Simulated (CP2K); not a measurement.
# PM3 run of SnH3OF (SMILES [OH][SnH2][F])

What is the energy difference between two shapes of SnH3OF at PM3? 

The results are computed with CP2K 2026.2.

5 further runs of the same task are left out: 1 that didn't finish, 4 set aside as unsound or not needed.

## Step 1: The structure to begin with

SnH3OF: 6 atoms, total charge 0, spin state singlet. As SMILES, `[OH][SnH2][F]`. The coordinates come from a PBE0-D4/def2-TZVP relaxation. This is one conformer, not always the lowest.

Bond lengths: O1–Sn2 1.948 Å, Sn2–F3 1.922 Å, O1–H4 0.960 Å, Sn2–H5 1.701 Å, Sn2–H6 1.692 Å. Angles: O1–Sn2–F3 105.3°, O1–Sn2–H5 111.8°, O1–Sn2–H6 106.0°, F3–Sn2–H5 104.3°, F3–Sn2–H6 107.5°, Sn2–O1–H4 114.0°, H5–Sn2–H6 120.8°.

## Step 2: A single-point energy at PM3

The input, run.inp:

```
&GLOBAL
   PROJECT_NAME run
   RUN_TYPE ENERGY
   PRINT_LEVEL MEDIUM
&END GLOBAL

&FORCE_EVAL
   METHOD Quickstep
   &DFT
      &QS
         METHOD PM3
         EPS_DEFAULT 1.0E-10
         &SE
            &COULOMB
               CUTOFF [angstrom] 50
               RC_RANGE [angstrom] 0
            &END COULOMB
            &EXCHANGE
               CUTOFF [angstrom] 50
               RC_RANGE [angstrom] 0
            &END EXCHANGE
         &END SE
      &END QS
      &POISSON
         PERIODIC NONE
         POISSON_SOLVER ANALYTIC
      &END POISSON
      &SCF
         SCF_GUESS ATOMIC
         EPS_SCF 1.0E-06
         MAX_SCF 150
         ADDED_MOS 4
         &DIAGONALIZATION
            ALGORITHM STANDARD
         &END DIAGONALIZATION
         &MIXING
            METHOD DIRECT_P_MIXING
            ALPHA 0.4
         &END MIXING
      &END SCF
      &PRINT
         &MOMENTS
            PERIODIC F
            REFERENCE COM
            MAX_MOMENT 1
         &END MOMENTS
         &MO ON
            ENERGIES T
            OCCUPATION_NUMBERS T
            NDIGITS 6
            &EACH
               QS_SCF 0
            &END EACH
            ADD_LAST NUMERIC
         &END MO
         &HIRSHFELD OFF
         &END HIRSHFELD
      &END PRINT
   &END DFT
   &SUBSYS
      &CELL
         ABC 14.8 14.6 15.2
         PERIODIC NONE
      &END CELL
      &COORD
         O     -1.414400    -0.333000    -0.425000
         Sn     0.302300     0.255900     0.283700
         F      1.409100    -1.315100     0.302100
         H     -1.368600    -0.685700    -1.316700
         H      1.096100     1.317100    -0.782100
         H      0.017500     0.696700     1.891900
      &END COORD
      &TOPOLOGY
         &CENTER_COORDINATES
         &END CENTER_COORDINATES
      &END TOPOLOGY
   &END SUBSYS
&END FORCE_EVAL
```

Launch:

```
$ OMP_NUM_THREADS=1 cp2k.psmp -i run.inp > run.out 2>&1
```

Standard output:

```text
CP2K| version string:                                       CP2K version 2026.2
[...]
 GLOBAL| Method name                                                        CP2K
[...]
 GLOBAL| Run type                                                         ENERGY
[...]
                             - Atoms:                                          6
[...]
                             - Spherical basis functions:                     15
[...]
 Number of electrons:                                                         20
[...]
     1 P_Mix/Diag. 0.40E+00    0.0     0.74787273       -28.7430929312 -2.87E+01
[...]
    17 DIIS/Diag.  0.19E-06    0.0     0.00000029       -31.6678476392 -7.94E-12
  *** SCF run converged in    17 steps ***
  Core-core repulsion energy [eV]:                            826.29761924689399
  Core Hamiltonian energy [eV]:                             -1459.53677291829263
  Two-electron integral energy [eV]:                         -456.97360869782409
  Electronic energy [eV]:                                   -1688.02357726720493
  Total energy [eV]:                                         -861.72595802031071
  Atomic reference energy [eV]:                               858.27794506218868
  Heat of formation [kcal/mol]:                               -79.51307404558688
[...]
 SE_DIPOLE| Moment [Debye]         -0.36070047      -1.98624277       0.57692332
 SE_DIPOLE| Derivative [a.u.]       0.00000000       0.00000000       0.00000000
 ENERGY| Total FORCE_EVAL ( QS ) energy [hartree]            -31.667847639166904
[...]
```

Run time: 0.28 s. Hardware: 1 thread of Arm Neoverse V1, shared host.

## Step 3: The distorted shape, same level

The input, qs.inp:

```
&GLOBAL
  PROJECT_NAME qs
  RUN_TYPE ENERGY
  PRINT_LEVEL MEDIUM
&END

&FORCE_EVAL
  METHOD QS
  &DFT
    CHARGE 0
    MULTIPLICITY 1
    ! Quickstep
    &QS
      METHOD PM3
      EPS_DEFAULT 1.0E-10
      &SE
        &COULOMB
          CUTOFF [angstrom] 50
          RC_RANGE [angstrom] 0
        &END
        &EXCHANGE
          CUTOFF [angstrom] 50
          RC_RANGE [angstrom] 0
        &END
      &END
    &END
    ! no periodic images
    &POISSON
      PERIODIC NONE
      POISSON_SOLVER ANALYTIC
    &END
    &SCF
      SCF_GUESS ATOMIC
      EPS_SCF 1.0E-06
      MAX_SCF 150
      ADDED_MOS 4
      &DIAGONALIZATION
        ALGORITHM STANDARD
      &END
      &MIXING
        METHOD DIRECT_P_MIXING
        ALPHA 0.4
      &END
    &END
    &PRINT
      &MOMENTS
        PERIODIC F
        REFERENCE COM
        MAX_MOMENT 1
      &END
      &MO ON
        ENERGIES T
        OCCUPATION_NUMBERS T
        NDIGITS 6
        &EACH
          QS_SCF 0
        &END
        ADD_LAST NUMERIC
      &END
      &HIRSHFELD OFF
      &END
    &END
  &END
  ! structure
  &SUBSYS
    ! vacuum box
    &CELL
      ABC [angstrom] 14.7 14.5 15.2
      PERIODIC NONE
    &END
    &COORD
      O     -1.384007    -0.246664    -0.429554
      Sn     0.315725     0.282384     0.295673
      F      1.243827    -1.258087     0.298134
      H     -1.444980    -0.661124    -1.283132
      H      1.135612     1.259713    -0.861601
      H     -0.095029     0.772827     1.884885
    &END
    &TOPOLOGY
      &CENTER_COORDINATES
      &END
    &END
  &END
&END
```

Launch:

```
$ OMP_NUM_THREADS=1 cp2k.psmp -i qs.inp -o qs.out
```

Standard output:

```text
CP2K| version string:                                       CP2K version 2026.2
[...]
 GLOBAL| Method name                                                        CP2K
[...]
 GLOBAL| Run type                                                         ENERGY
[...]
                             - Atoms:                                          6
[...]
                             - Spherical basis functions:                     15
[...]
 Number of electrons:                                                         20
[...]
     1 P_Mix/Diag. 0.40E+00    0.0     0.72346349       -28.6802688472 -2.87E+01
[...]
    18 DIIS/Diag.  0.95E-07    0.0     0.00000023       -31.6526931973 -1.51E-12
  *** SCF run converged in    18 steps ***
  Core-core repulsion energy [eV]:                            848.51187193564863
  Core Hamiltonian energy [eV]:                             -1461.53370767533761
  Two-electron integral energy [eV]:                         -496.58349789436903
  Electronic energy [eV]:                                   -1709.82545662252232
  Total energy [eV]:                                         -861.31358468687370
  Atomic reference energy [eV]:                               858.27794506218868
  Heat of formation [kcal/mol]:                               -70.00351831182196
[...]
 SE_DIPOLE| Moment [Debye]         -0.91885108      -1.59641555       0.23701028
 SE_DIPOLE| Derivative [a.u.]       0.00000000       0.00000000       0.00000000
 ENERGY| Total FORCE_EVAL ( QS ) energy [hartree]            -31.652693197349066
[...]
```

Run time: 0.26 s. Hardware: 1 thread of Arm Neoverse V1, shared host.

## Step 4: Results

At PM3:

| quantity | value |
| --- | --- |
| first shape: total energy | -31.66785 Eh |
| first shape: dipole moment | 2.10 D |
| first shape: HOMO energy | -11.94 eV |
| first shape: LUMO energy | -1.15 eV |
| first shape: HOMO–LUMO gap | 10.79 eV |
| first shape: heat of formation | -79.5 kcal/mol |
| distorted shape: total energy | -31.65269 Eh |
| distorted shape: dipole moment | 1.86 D |
| distorted shape: HOMO energy | -11.63 eV |
| distorted shape: LUMO energy | -1.03 eV |
| distorted shape: HOMO–LUMO gap | 10.60 eV |
| distorted shape: heat of formation | -70.0 kcal/mol |
| energy change with the atoms displaced | 0.412 eV |

**Reading.** With the atoms displaced the energy rises by 0.41 eV (39.8 kJ/mol). The first shape isn't relaxed at this level, so the change isn't measured from a minimum.
